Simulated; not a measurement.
# An O vacancy in wurtzite ZnO, 95 atoms, charge +2

Aim: the barrier for an atom's jump, from a relaxed start and a climbing-image band; single points by other levels frame it (PBEsol and HSE06).

Method: density functional theory, PAW datasets, plane waves.

## 1. The system as built

95 atoms (48 Zn, 47 O); a = 9.690 Å, b = 11.189 Å, c = 10.429 Å, α = 90.00°, β = 90.00°, γ = 90.00°. All atoms were shaken off their sites by about 0.02 Å along each axis. Defect site 1: (0.500, 0.583, 0.439).

Steps to follow: (2) PBEsol relaxation at the single k point (¼, ¼, ¼), on 1 × NVIDIA GB300 Max-Q with 8 threads of Arm Neoverse-V2; (3) HSE06 single point at the single k point (¼, ¼, ¼), on 1 × NVIDIA GB300 Max-Q with 8 threads of Arm Neoverse-V2; (4) PBEsol band at the single k point (¼, ¼, ¼), on 1 × NVIDIA GB300 Max-Q with 8 threads of Arm Neoverse-V2; (5) HSE06 single point at the single k point (¼, ¼, ¼), on 1 × NVIDIA GB300 Max-Q with 8 threads of Arm Neoverse-V2.

## 2. Relaxing the atoms with PBEsol

in.yaml reads:

```yaml
crystal:
  lattice:
    - [9.689772, 0.000000, 0.000000]
    - [0.000000, 11.188785, 0.000000]
    - [0.000000, 0.000000, 10.429038]
  atoms:
    - { symbol: Zn, position: [0.163506, 0.083885, 0.252711] }
    - { symbol: Zn, position: [0.164096, 0.082785, 0.749212] }
    - { symbol: Zn, position: [0.001215, 0.330434, 0.247731] }
    - { symbol: Zn, position: [0.998404, 0.332769, 0.751555] }
    - { symbol: Zn, position: [0.501855, 0.081902, 0.249990] }
    - { symbol: Zn, position: [0.500433, 0.084219, 0.748003] }
    - { symbol: Zn, position: [0.332073, 0.329519, 0.251096] }
    - { symbol: Zn, position: [0.336732, 0.334844, 0.752357] }
    - { symbol: Zn, position: [0.164545, 0.581172, 0.251224] }
    - { symbol: Zn, position: [0.166634, 0.583234, 0.749466] }
    - { symbol: Zn, position: [0.001788, 0.832979, 0.249460] }
    - { symbol: Zn, position: [0.998389, 0.832373, 0.750199] }
    - { symbol: Zn, position: [0.834703, 0.082032, 0.247967] }
    - { symbol: Zn, position: [0.832924, 0.084570, 0.751161] }
    - { symbol: Zn, position: [0.663507, 0.334492, 0.250415] }
    - { symbol: Zn, position: [0.666530, 0.331201, 0.746592] }
    - { symbol: Zn, position: [0.500878, 0.582673, 0.248151] }
    - { symbol: Zn, position: [0.501139, 0.584044, 0.749154] }
    - { symbol: Zn, position: [0.332838, 0.832565, 0.250729] }
    - { symbol: Zn, position: [0.334592, 0.833798, 0.747032] }
    - { symbol: Zn, position: [0.831312, 0.581864, 0.250904] }
    - { symbol: Zn, position: [0.833453, 0.584506, 0.747295] }
    - { symbol: Zn, position: [0.666034, 0.835615, 0.249567] }
    - { symbol: Zn, position: [0.666804, 0.832974, 0.750396] }
    - { symbol: Zn, position: [0.000368, 0.169929, 0.499914] }
    - { symbol: Zn, position: [0.998635, 0.164503, 0.997890] }
    - { symbol: Zn, position: [0.334424, 0.170072, 0.496327] }
    - { symbol: Zn, position: [0.336283, 0.170511, 0.998477] }
    - { symbol: Zn, position: [0.163903, 0.417591, 0.501513] }
    - { symbol: Zn, position: [0.170196, 0.417487, 0.000346] }
    - { symbol: Zn, position: [0.000935, 0.668345, 0.500140] }
    - { symbol: Zn, position: [0.003280, 0.666775, 0.998970] }
    - { symbol: Zn, position: [0.670602, 0.163476, 0.500716] }
    - { symbol: Zn, position: [0.663969, 0.164396, 0.999144] }
    - { symbol: Zn, position: [0.495581, 0.415539, 0.501517] }
    - { symbol: Zn, position: [0.500152, 0.416590, 0.999346] }
    - { symbol: Zn, position: [0.335230, 0.667428, 0.497319] }
    - { symbol: Zn, position: [0.334023, 0.665866, 0.000794] }
    - { symbol: Zn, position: [0.165618, 0.917242, 0.498868] }
    - { symbol: Zn, position: [0.168511, 0.912897, 0.999725] }
    - { symbol: Zn, position: [0.833138, 0.416361, 0.500529] }
    - { symbol: Zn, position: [0.834924, 0.417295, 0.997891] }
    - { symbol: Zn, position: [0.666980, 0.667909, 0.501484] }
    - { symbol: Zn, position: [0.666055, 0.665236, 0.999255] }
    - { symbol: Zn, position: [0.499430, 0.917781, 0.502215] }
    - { symbol: Zn, position: [0.498682, 0.918554, 0.998051] }
    - { symbol: Zn, position: [0.834198, 0.918307, 0.499609] }
    - { symbol: Zn, position: [0.836429, 0.918177, 0.996698] }
    - { symbol: O, position: [0.999708, 0.167033, 0.187414] }
    - { symbol: O, position: [0.999688, 0.167687, 0.688360] }
    - { symbol: O, position: [0.333863, 0.168813, 0.185086] }
    - { symbol: O, position: [0.333910, 0.170708, 0.689592] }
    - { symbol: O, position: [0.166892, 0.415985, 0.190068] }
    - { symbol: O, position: [0.167050, 0.418776, 0.687393] }
    - { symbol: O, position: [0.000404, 0.665315, 0.192115] }
    - { symbol: O, position: [0.999911, 0.669794, 0.685356] }
    - { symbol: O, position: [0.667792, 0.164454, 0.185757] }
    - { symbol: O, position: [0.669788, 0.165156, 0.691023] }
    - { symbol: O, position: [0.501727, 0.415564, 0.189836] }
    - { symbol: O, position: [0.498790, 0.416668, 0.689163] }
    - { symbol: O, position: [0.330602, 0.666185, 0.186868] }
    - { symbol: O, position: [0.334987, 0.666786, 0.684274] }
    - { symbol: O, position: [0.171290, 0.917840, 0.190082] }
    - { symbol: O, position: [0.165591, 0.916815, 0.687708] }
    - { symbol: O, position: [0.831735, 0.416821, 0.189608] }
    - { symbol: O, position: [0.835225, 0.412230, 0.689819] }
    - { symbol: O, position: [0.664975, 0.664045, 0.192379] }
    - { symbol: O, position: [0.665509, 0.665074, 0.687177] }
    - { symbol: O, position: [0.502869, 0.916533, 0.193225] }
    - { symbol: O, position: [0.499520, 0.916489, 0.688082] }
    - { symbol: O, position: [0.831655, 0.914541, 0.186010] }
    - { symbol: O, position: [0.832617, 0.916076, 0.689182] }
    - { symbol: O, position: [0.165256, 0.083457, 0.439557] }
    - { symbol: O, position: [0.169823, 0.085913, 0.937521] }
    - { symbol: O, position: [0.997373, 0.334160, 0.440778] }
    - { symbol: O, position: [0.999833, 0.333315, 0.937267] }
    - { symbol: O, position: [0.500550, 0.083506, 0.438878] }
    - { symbol: O, position: [0.498337, 0.082608, 0.939829] }
    - { symbol: O, position: [0.331582, 0.334755, 0.441298] }
    - { symbol: O, position: [0.332150, 0.332096, 0.936195] }
    - { symbol: O, position: [0.170611, 0.584489, 0.438558] }
    - { symbol: O, position: [0.168573, 0.584217, 0.939403] }
    - { symbol: O, position: [0.996994, 0.835319, 0.438667] }
    - { symbol: O, position: [0.000656, 0.834608, 0.936168] }
    - { symbol: O, position: [0.834030, 0.084118, 0.439340] }
    - { symbol: O, position: [0.833450, 0.085779, 0.939735] }
    - { symbol: O, position: [0.665232, 0.331290, 0.439787] }
    - { symbol: O, position: [0.668718, 0.333761, 0.939161] }
    - { symbol: O, position: [0.497034, 0.583134, 0.938711] }
    - { symbol: O, position: [0.333101, 0.833026, 0.439176] }
    - { symbol: O, position: [0.335265, 0.833430, 0.935877] }
    - { symbol: O, position: [0.833151, 0.583136, 0.440529] }
    - { symbol: O, position: [0.834385, 0.582830, 0.939639] }
    - { symbol: O, position: [0.668841, 0.831275, 0.442988] }
    - { symbol: O, position: [0.667863, 0.834951, 0.937287] }
  symmetry: { detect: false }
kpoints:
  mp_grid: { grid: [1, 1, 1], shift: [0.25, 0.25, 0.25] }
hamiltonian:
  xc: pbesol
total_charge: 2
scf:
  occupations: { method: fermi_dirac, width: 0.01 }
relax:
  f_tol: 0.03
  max_steps: 80
  escape_saddle: false
  adjacent_minimum: "off"
output:
  forces: true
  eigenvalues: true
  populations: true
  charged_corrections: { epsilon: 8.3 }
```

Launch:

```
> dft run in.yaml --threads 8 --pin off --max-ram 118750MiB --runs-dir r --events-out ev --progress --plain --backend cuda --devices 0,
```

From the report of the run (the log itself wasn't saved):

| item | value |
| --- | --- |
| plane waves | 22135 |
| k points | 1 |
| bands | 523 |
| electrons | 856 |
| SCF iterations of the last step | 4 |
| free energy (eV) | -183876.1675 |
| E at zero smearing (eV) | -183876.1675 |
| Fermi energy (eV) | 7.882 |
| largest force (eV/Å) | 0.011 on atom 89 |
| monopole term (eV) | 0.940 |

Wall time 10 s (1 × NVIDIA GB300 Max-Q with 8 threads of Arm Neoverse-V2, shared host); peak host memory 2.2 GiB.

The walk:

| accepted step | energy change (eV) | largest force component (eV/Å) | SCF cycles |
| --- | --- | --- | --- |
| 1 | 0.000 | 1.108 | 9 |
| 2 | -0.745 | 0.985 | 7 |
| 3 | -1.566 | 0.320 | 8 |
| 4 | -1.711 | 0.135 | 8 |
| 5 | -1.719 | 0.148 | 8 |
| 6 | -1.731 | 0.010 | 6 |
| 7 | -1.731 | 0.010 | 4 |

Largest shifts, less the median shift:

| atom | shift (Å) | dx | dy | dz |
| --- | --- | --- | --- | --- |
| Zn37 | 0.466 | -0.368 | 0.211 | 0.193 |
| Zn17 | 0.463 | -0.006 | 0.004 | -0.463 |
| Zn35 | 0.453 | 0.044 | -0.425 | 0.150 |
| Zn43 | 0.433 | 0.349 | 0.207 | 0.150 |
| Zn27 | 0.100 | -0.040 | -0.088 | 0.028 |
| O62 | 0.094 | -0.010 | -0.003 | 0.094 |
| Zn22 | 0.084 | 0.034 | -0.039 | 0.067 |
| Zn16 | 0.083 | 0.043 | 0.001 | 0.071 |

Neighbours of the vacant site, before and after:

| atom | before (Å) | after (Å) | own shift (Å) |
| --- | --- | --- | --- |
| Zn37 | 1.951 | 2.415 | 0.466 |
| Zn43 | 1.985 | 2.417 | 0.431 |
| Zn35 | 1.989 | 2.435 | 0.449 |
| Zn17 | 1.988 | 2.455 | 0.468 |
| O61 | 3.233 | 3.210 | 0.037 |
| O59 | 3.203 | 3.210 | 0.018 |
| O67 | 3.158 | 3.211 | 0.063 |
| O81 | 3.192 | 3.211 | 0.038 |

At the single k point (¼, ¼, ¼) the filled levels end at 7.089 eV and the empty ones begin at 8.676 eV, a spacing of 1.59 eV.

## 3. HSE06 on the final geometry

in.yaml reads:

```yaml
crystal:
  lattice:
    - [9.689772, 0.000000, 0.000000]
    - [0.000000, 11.188785, 0.000000]
    - [0.000000, 0.000000, 10.429038]
  atoms:
    - { symbol: Zn, position: [0.165799, 0.083723, 0.246356] }
    - { symbol: Zn, position: [0.166525, 0.083020, 0.748782] }
    - { symbol: Zn, position: [0.000154, 0.332665, 0.248661] }
    - { symbol: Zn, position: [0.000219, 0.331867, 0.749821] }
    - { symbol: Zn, position: [0.500231, 0.083834, 0.248686] }
    - { symbol: Zn, position: [0.500266, 0.084684, 0.749453] }
    - { symbol: Zn, position: [0.331803, 0.331640, 0.247580] }
    - { symbol: Zn, position: [0.329522, 0.331404, 0.752920] }
    - { symbol: Zn, position: [0.165924, 0.582325, 0.247400] }
    - { symbol: Zn, position: [0.163792, 0.581179, 0.753161] }
    - { symbol: Zn, position: [0.000228, 0.833812, 0.248549] }
    - { symbol: Zn, position: [0.000287, 0.833368, 0.749087] }
    - { symbol: Zn, position: [0.834617, 0.083757, 0.246362] }
    - { symbol: Zn, position: [0.833967, 0.083083, 0.748795] }
    - { symbol: Zn, position: [0.668558, 0.331706, 0.247625] }
    - { symbol: Zn, position: [0.670923, 0.331475, 0.752925] }
    - { symbol: Zn, position: [0.500197, 0.583213, 0.203316] }
    - { symbol: Zn, position: [0.500322, 0.583039, 0.753517] }
    - { symbol: Zn, position: [0.333126, 0.835812, 0.247453] }
    - { symbol: Zn, position: [0.334071, 0.837592, 0.752980] }
    - { symbol: Zn, position: [0.834525, 0.582375, 0.247447] }
    - { symbol: Zn, position: [0.836854, 0.581260, 0.753243] }
    - { symbol: Zn, position: [0.667365, 0.835827, 0.247505] }
    - { symbol: Zn, position: [0.666583, 0.837674, 0.753025] }
    - { symbol: Zn, position: [0.000086, 0.168528, 0.498938] }
    - { symbol: Zn, position: [0.000060, 0.166694, 0.997746] }
    - { symbol: Zn, position: [0.330238, 0.162419, 0.498578] }
    - { symbol: Zn, position: [0.332728, 0.164867, 0.999443] }
    - { symbol: Zn, position: [0.165596, 0.414891, 0.501415] }
    - { symbol: Zn, position: [0.165400, 0.415622, 0.000666] }
    - { symbol: Zn, position: [0.000046, 0.664911, 0.498212] }
    - { symbol: Zn, position: [0.000116, 0.667828, 0.001142] }
    - { symbol: Zn, position: [0.669891, 0.162415, 0.498581] }
    - { symbol: Zn, position: [0.667419, 0.164887, 0.999446] }
    - { symbol: Zn, position: [0.500032, 0.377777, 0.515444] }
    - { symbol: Zn, position: [0.500060, 0.411606, 0.995914] }
    - { symbol: Zn, position: [0.297205, 0.686536, 0.515405] }
    - { symbol: Zn, position: [0.329097, 0.669358, 0.995718] }
    - { symbol: Zn, position: [0.163013, 0.920636, 0.498438] }
    - { symbol: Zn, position: [0.164899, 0.917809, 0.999281] }
    - { symbol: Zn, position: [0.834456, 0.414883, 0.501470] }
    - { symbol: Zn, position: [0.834695, 0.415653, 0.000681] }
    - { symbol: Zn, position: [0.702919, 0.686577, 0.515444] }
    - { symbol: Zn, position: [0.671056, 0.669371, 0.995808] }
    - { symbol: Zn, position: [0.500018, 0.919444, 0.500983] }
    - { symbol: Zn, position: [0.500063, 0.918694, 0.000522] }
    - { symbol: Zn, position: [0.837104, 0.920659, 0.498433] }
    - { symbol: Zn, position: [0.835262, 0.917789, 0.999303] }
    - { symbol: O, position: [0.000236, 0.167403, 0.186914] }
    - { symbol: O, position: [0.000263, 0.166233, 0.687527] }
    - { symbol: O, position: [0.333640, 0.166138, 0.188598] }
    - { symbol: O, position: [0.333498, 0.167104, 0.687208] }
    - { symbol: O, position: [0.167042, 0.416645, 0.189703] }
    - { symbol: O, position: [0.166806, 0.416760, 0.689298] }
    - { symbol: O, position: [0.000264, 0.666719, 0.190377] }
    - { symbol: O, position: [0.000350, 0.666117, 0.687029] }
    - { symbol: O, position: [0.666836, 0.166193, 0.188599] }
    - { symbol: O, position: [0.667010, 0.167148, 0.687217] }
    - { symbol: O, position: [0.500176, 0.414751, 0.189649] }
    - { symbol: O, position: [0.500219, 0.416622, 0.692659] }
    - { symbol: O, position: [0.331989, 0.668011, 0.189535] }
    - { symbol: O, position: [0.333886, 0.666749, 0.692810] }
    - { symbol: O, position: [0.166320, 0.916617, 0.188512] }
    - { symbol: O, position: [0.167260, 0.915811, 0.687010] }
    - { symbol: O, position: [0.833345, 0.416704, 0.189707] }
    - { symbol: O, position: [0.833689, 0.416817, 0.689351] }
    - { symbol: O, position: [0.668500, 0.668037, 0.189630] }
    - { symbol: O, position: [0.666783, 0.666838, 0.692977] }
    - { symbol: O, position: [0.500259, 0.916883, 0.189610] }
    - { symbol: O, position: [0.500297, 0.917197, 0.688963] }
    - { symbol: O, position: [0.834200, 0.916644, 0.188543] }
    - { symbol: O, position: [0.833365, 0.915874, 0.687035] }
    - { symbol: O, position: [0.164709, 0.084010, 0.436020] }
    - { symbol: O, position: [0.166462, 0.083242, 0.937406] }
    - { symbol: O, position: [0.000002, 0.334664, 0.438042] }
    - { symbol: O, position: [0.000019, 0.333450, 0.938329] }
    - { symbol: O, position: [0.500050, 0.084603, 0.438407] }
    - { symbol: O, position: [0.500072, 0.083992, 0.938078] }
    - { symbol: O, position: [0.331968, 0.333021, 0.437871] }
    - { symbol: O, position: [0.331981, 0.332455, 0.940314] }
    - { symbol: O, position: [0.168582, 0.581617, 0.438034] }
    - { symbol: O, position: [0.165562, 0.582689, 0.940557] }
    - { symbol: O, position: [0.000074, 0.831274, 0.438583] }
    - { symbol: O, position: [0.000081, 0.832785, 0.937795] }
    - { symbol: O, position: [0.835425, 0.084056, 0.436029] }
    - { symbol: O, position: [0.833656, 0.083232, 0.937410] }
    - { symbol: O, position: [0.668077, 0.333021, 0.437889] }
    - { symbol: O, position: [0.668105, 0.332479, 0.940297] }
    - { symbol: O, position: [0.500077, 0.583190, 0.944564] }
    - { symbol: O, position: [0.334075, 0.835329, 0.437895] }
    - { symbol: O, position: [0.333334, 0.835080, 0.940354] }
    - { symbol: O, position: [0.831522, 0.581617, 0.438064] }
    - { symbol: O, position: [0.834600, 0.582753, 0.940630] }
    - { symbol: O, position: [0.666027, 0.835416, 0.437938] }
    - { symbol: O, position: [0.666828, 0.835098, 0.940406] }
  symmetry: { detect: false }
kpoints:
  mp_grid: { grid: [1, 1, 1], shift: [0.25, 0.25, 0.25] }
hamiltonian:
  xc: hse06
total_charge: 2
scf:
  occupations: { method: fermi_dirac, width: 0.01 }
output:
  forces: true
  eigenvalues: true
  populations: true
  charged_corrections: { epsilon: 8.3 }
  eigenstates: { kpoints: [[0.25, 0.25, 0.25]], e_range: [-6.0, 6.0], localisation: true }
```

Launch:

```
> dft run in.yaml --threads 8 --pin off --max-ram 118750MiB --runs-dir r --events-out ev --progress --plain --backend cuda --devices 0,
```

From the report of the run (the log itself wasn't saved):

| item | value |
| --- | --- |
| plane waves | 22135 |
| k points | 1 |
| bands | 523 |
| electrons | 856 |
| SCF iterations | 21 |
| outer exchange loops | 3 |
| free energy (eV) | -186009.2473 |
| E at zero smearing (eV) | -186009.2473 |
| Fermi energy (eV) | 7.558 |
| largest force (eV/Å) | 0.131 on atom 92 |
| monopole term (eV) | 0.940 |

Run time: 56 s. Hardware: 1 × NVIDIA GB300 Max-Q with 8 threads of Arm Neoverse-V2, shared host; peak host memory 5.1 GiB.

Top filled level 5.963 eV, lowest empty level 9.153 eV: 3.19 eV apart at the single k point (¼, ¼, ¼).

The states next to the gap (eigenstates.tsv), from the top filled level:

| level (eV) | spin | filling | atoms sharing it | main element | its share | largest atom |
| --- | --- | --- | --- | --- | --- | --- |
| -0.37 | both | 2.00 | 59.1 | O | 0.72 | – |
| -0.33 | both | 2.00 | 63.4 | O | 0.73 | – |
| -0.33 | both | 2.00 | 61.4 | O | 0.73 | – |
| -0.28 | both | 2.00 | 62.6 | O | 0.72 | – |
| -0.27 | both | 2.00 | 65.9 | O | 0.72 | – |
| -0.07 | both | 2.00 | 60.1 | O | 0.74 | – |
| 0.00 | both | 2.00 | 58.9 | O | 0.73 | – |
| 3.19 | both | 0.00 | 49.5 | Zn | 0.53 | – |

The largest force by HSE06 is 0.13 eV/Å, on O92: the geometry is not this level's minimum.

## 4. Elastic band between the two sites

in.yaml reads:

```yaml
crystal:
  lattice:
    - [9.689772, 0.000000, 0.000000]
    - [0.000000, 11.188785, 0.000000]
    - [0.000000, 0.000000, 10.429038]
  atoms:
    - { symbol: Zn, position: [0.165799, 0.083723, 0.246356] }
    - { symbol: Zn, position: [0.166525, 0.083020, 0.748782] }
    - { symbol: Zn, position: [0.000154, 0.332665, 0.248661] }
    - { symbol: Zn, position: [0.000219, 0.331867, 0.749821] }
    # ... 12 atom lines left out here ...
    - { symbol: Zn, position: [0.500197, 0.583213, 0.203316] }
    # ... 17 atom lines left out here ...
    - { symbol: Zn, position: [0.500032, 0.377777, 0.515444] }
    # ... 1 atom line left out here ...
    - { symbol: Zn, position: [0.297205, 0.686536, 0.515405] }
    # ... 5 atom lines left out here ...
    - { symbol: Zn, position: [0.702919, 0.686577, 0.515444] }
    # ... 15 atom lines left out here ...
    - { symbol: O, position: [0.500176, 0.414751, 0.189649] }
    # ... 1 atom line left out here ...
    - { symbol: O, position: [0.331989, 0.668011, 0.189535] }
    - { symbol: O, position: [0.333886, 0.666749, 0.692810] }
    # ... 4 atom lines left out here ...
    - { symbol: O, position: [0.668500, 0.668037, 0.189630] }
    - { symbol: O, position: [0.666783, 0.666838, 0.692977] }
    # ... 12 atom lines left out here ...
    - { symbol: O, position: [0.168582, 0.581617, 0.438034] }
    # ... 14 atom lines left out here ...
  symmetry: { detect: false }
kpoints:
  mp_grid: { grid: [1, 1, 1], shift: [0.25, 0.25, 0.25] }
hamiltonian:
  xc: pbesol
total_charge: 2
scf:
  occupations: { method: fermi_dirac, width: 0.01 }
neb:
  images: 5
  f_tol: 0.06
  max_iterations: 90
  relax_end_points: true
  final_atoms:
    - { symbol: Zn, position: [0.165799, 0.083723, 0.246356] }
    - { symbol: Zn, position: [0.166525, 0.083020, 0.748782] }
    - { symbol: Zn, position: [0.000154, 0.332665, 0.248661] }
    - { symbol: Zn, position: [0.000219, 0.331867, 0.749821] }
    # ... 12 atom lines left out here ...
    - { symbol: Zn, position: [0.500197, 0.583213, 0.203316] }
    # ... 17 atom lines left out here ...
    - { symbol: Zn, position: [0.500032, 0.377777, 0.515444] }
    # ... 1 atom line left out here ...
    - { symbol: Zn, position: [0.297205, 0.686536, 0.515405] }
    # ... 5 atom lines left out here ...
    - { symbol: Zn, position: [0.702919, 0.686577, 0.515444] }
    # ... 15 atom lines left out here ...
    - { symbol: O, position: [0.500176, 0.414751, 0.189649] }
    # ... 1 atom line left out here ...
    - { symbol: O, position: [0.500000, 0.583330, 0.438730] }
    - { symbol: O, position: [0.333886, 0.666749, 0.692810] }
    # ... 4 atom lines left out here ...
    - { symbol: O, position: [0.668500, 0.668037, 0.189630] }
    - { symbol: O, position: [0.666783, 0.666838, 0.692977] }
    # ... 12 atom lines left out here ...
    - { symbol: O, position: [0.168582, 0.581617, 0.438034] }
    # ... 14 atom lines left out here ...
```

Launch:

```
> dft run in.yaml --threads 8 --pin off --max-ram 118750MiB --runs-dir r --events-out ev --progress --plain --backend cuda --devices 0,
```

Only the run's report was kept, not its log:

| item | value |
| --- | --- |
| plane waves | 22135 |
| k points | 1 |
| bands | 523 |
| electrons | 856 |
| SCF iterations of the last step | 8 |
| free energy (eV) | -183874.7127 |
| E at zero smearing (eV) | -183874.7127 |
| Fermi energy (eV) | 7.868 |
| largest force (eV/Å) | 0.048 on atom 17 |

Wall time 84 s (1 × NVIDIA GB300 Max-Q with 8 threads of Arm Neoverse-V2, shared host); peak host memory 3 GiB.

Images of the final band:

| image | path (Å) | energy (eV) | O61: x | y | z (Å) |
| --- | --- | --- | --- | --- | --- |
| 0 | 0.00 | 0.000 | 3.217 | 7.474 | 1.977 |
| 1 | 0.67 | 0.431 | 3.323 | 7.423 | 2.458 |
| 2 | 1.34 | 0.629 | 3.435 | 7.370 | 2.995 |
| 3 | 2.01 | 1.137 | 3.791 | 7.399 | 3.370 |
| 4 | 2.68 | 1.455 | 4.258 | 7.498 | 3.693 |
| 5 | 3.62 | 0.768 | 4.637 | 6.998 | 4.231 |
| 6 | 4.57 | 0.001 | 4.844 | 6.527 | 4.618 |

At the highest image the nearest atoms to O61 are Zn17 at 1.83 Å, Zn37 at 1.94 Å, Zn19 at 2.14 Å, O90 at 2.60 Å, Zn43 at 2.63 Å.

The barrier read from these images is 1.45 eV, at the single k point (¼, ¼, ¼) in a cell of 95 atoms.

(Continued in part 2 of 2.)
